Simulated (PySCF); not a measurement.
# doublet AlH2Br+ at 6 levels

We compute a comparison of 6 runs (U-r2SCAN/STO-6G, U-wB97X-V/STO-6G, UB2PLYP/STO-6G, UPBE/STO-6G, UPBE0/STO-6G, USVWN5/STO-6G) of doublet AlH2Br+. The job is set up through a Python script.

The calculation is run with PySCF 2.14.0.

17 further runs of the same task are left out: 13 for a known fault of the program, 4 set aside as unsound or not needed.

### Step 1. The structure to begin with

The species is AlH2Br+ (4 atoms), meant as a doublet with charge +1. SMILES of the parent species: `[AlH2][Br]`. The coordinates come from a PBE0-D4/def2-TZVP relaxation. That shape belongs to the parent species and isn't relaxed for this state.

Bond lengths: Al1–Br2 2.256 Å, Al1–H3 1.576 Å, Al1–H4 1.576 Å. Angles: Br2–Al1–H3 117.6°, Br2–Al1–H4 117.6°, H3–Al1–H4 124.9°.

### Step 2. The energy at U-r2SCAN/STO-6G (run 1)

The input, calc.py:

```python
from pyscf import gto, dft

mol = gto.M(
    atom=[
    ('Al', (-0.148300, -0.064700, -0.110300)),
    ('Br', (1.684900, 0.496600, 1.079700)),
    ('H', (-0.561600, -1.584800, -0.139200)),
    ('H', (-0.919700, 1.092700, -0.850400)),
],
    max_memory=1860,
    spin=1,
    charge=1,
    basis='sto-6g',
    verbose=3,
)

myscf = dft.UKS(mol, xc='r2scan')
myscf.conv_tol = 1e-10
myscf.grids.level = 5
myscf.kernel()
if not myscf.converged:
    myscf = myscf.newton().run(myscf.mo_coeff, myscf.mo_occ)

e_final = myscf.e_tot
print('Final energy', e_final)
```

On the command line:

```
OMP_NUM_THREADS=1 python calc.py
```

The log of the run:

```text
WARN: HOMO -0.399850939571322 >= LUMO -0.399850939571319

converged SCF energy = -2803.55901913362  <S^2> = 0.754557  2S+1 = 2.0045518
Final energy -2803.5590191336237
```

It took 12 s on 1 thread of Arm Neoverse V1, shared host; peak memory 0.25 GiB.

### Step 3. The energy at U-wB97X-V/STO-6G (run 2)

The input, job.py:

```python
from pyscf import gto, dft

system = gto.Mole()
system.atom = 'Al -0.148300 -0.064700 -0.110300; Br 1.684900 0.496600 1.079700; H -0.561600 -1.584800 -0.139200; H -0.919700 1.092700 -0.850400'
system.spin = 1
system.max_memory = 1860
system.verbose = 3
system.basis = 'sto-6g'
system.charge = 1
system.build()

calc0 = dft.UKS(system, xc='wb97x-v')
calc0.nlcgrids.level = 1
calc0.grids.level = 5
calc0.conv_tol = 1e-10
calc0.kernel()
if not calc0.converged:
    calc0 = calc0.newton().run(calc0.mo_coeff, calc0.mo_occ)

energy = calc0.e_tot
print('E(%s) = %.9f' % ('WB97X-V', energy))
```

On the command line:

```
OMP_NUM_THREADS=1 python job.py
```

The log of the run:

```text
WARN: HOMO -0.412567838371104 >= LUMO -0.412567838371103

converged SCF energy = -2803.2640413522  <S^2> = 0.75197938  2S+1 = 2.0019784
E(WB97X-V) = -2803.264041352
```

It took 35 s on 1 thread of Arm Neoverse V1, shared host; peak memory 0.24 GiB.

Runs 3 to 4 aren't shown in full; the table further down has their settings and results.

### Step 4. A single-point energy at UPBE0/STO-6G (run 5)

The input, input.py:

```python
from pyscf import gto, dft

system = gto.M(
    atom='''
Al    -0.280246    -0.122265    -0.208437
Br     3.184000     0.938438     2.040337
H     -1.061270    -2.994838    -0.263050
H     -1.737981     2.064904    -1.607023
''',
    unit='bohr',
    verbose=3,
    max_memory=1860,
    spin=1,
    basis='sto-6g',
    charge=1,
)

mf = dft.UKS(system)
mf.xc = 'pbe0'
mf.grids.level = 5
mf.conv_tol = 1e-10
mf.kernel()
if not mf.converged:
    mf = mf.newton().run(mf.mo_coeff, mf.mo_occ)

etot = mf.e_tot
print('E(%s) = %.9f' % ('PBE0', etot))
```

On the command line:

```
OMP_NUM_THREADS=1 python input.py
```

The log of the run:

```text
WARN: HOMO -0.399428587054855 >= LUMO -0.399428587054853

converged SCF energy = -2803.13212590038  <S^2> = 0.75350688  2S+1 = 2.0035038
E(PBE0) = -2803.132125900
```

Wall time 7.5 s (1 thread of Arm Neoverse V1, shared host); peak memory 0.24 GiB.

### Step 5. The energy at USVWN5/STO-6G (run 6)

The input, run.py:

```python
from pyscf import gto, dft

mol = gto.M(
    atom='''
Al    -0.280246    -0.122265    -0.208437
Br     3.184000     0.938438     2.040337
H     -1.061270    -2.994838    -0.263050
H     -1.737981     2.064904    -1.607023
''',
    max_memory=1860,
    verbose=3,
    basis='sto-6g',
    charge=1,
    spin=1,
    unit='bohr',
)

mf = dft.UKS(mol, xc='svwn')
mf.grids.level = 5
mf.conv_tol = 1e-10
mf.kernel()
if not mf.converged:
    mf = mf.newton().run(mf.mo_coeff, mf.mo_occ)

energy = mf.e_tot
print('E = %.10f Eh' % energy)
```

On the command line:

```
OMP_NUM_THREADS=1 python run.py
```

The log of the run:

```text
converged SCF energy = -2798.53850609102  <S^2> = 0.75162304  2S+1 = 2.0016224
E = -2798.5385060910 Eh
```

Wall time 4.8 s (1 thread of Arm Neoverse V1, shared host); peak memory 0.16 GiB.

### Step 6. The series

```tsv
run	level	nlc grid	frozen core orbitals	energy (Eh)	HOMO energy (eV)	LUMO energy (eV)	⟨S²⟩	wall time
1	U-r2SCAN/STO-6G	–	–	-2803.559019	-12.50	-11.70	0.755	12 s
2	U-wB97X-V/STO-6G	1	–	-2803.264041	-15.67	-9.12	0.752	35 s
3	UB2PLYP/STO-6G	–	14	-2802.998330	-14.28	-9.68	0.753	7.8 s
4	UPBE/STO-6G	–	–	-2802.903030	-12.14	-11.62	0.752	8.4 s
5	UPBE0/STO-6G	–	–	-2803.132126	-13.67	-11.01	0.754	7.5 s
6	USVWN5/STO-6G	–	–	-2798.538506	-12.04	-11.64	0.752	4.8 s
```

### Step 7. Results

| quantity | value |
| --- | --- |
| run 6: total energy | -2798.53851 Eh |
| run 6: HOMO energy (highest over α and β) | -12.04 eV |
| run 6: LUMO energy (lowest over α and β) | -11.64 eV |
| run 6: ⟨S²⟩ | 0.752 |

In words: Totals of different functionals can't be ranked against each other. In runs 1, 2, 3, 4, 5, 6 the basis is minimal, so the values are rough. All runs together took 75 s, the longest 35 s.
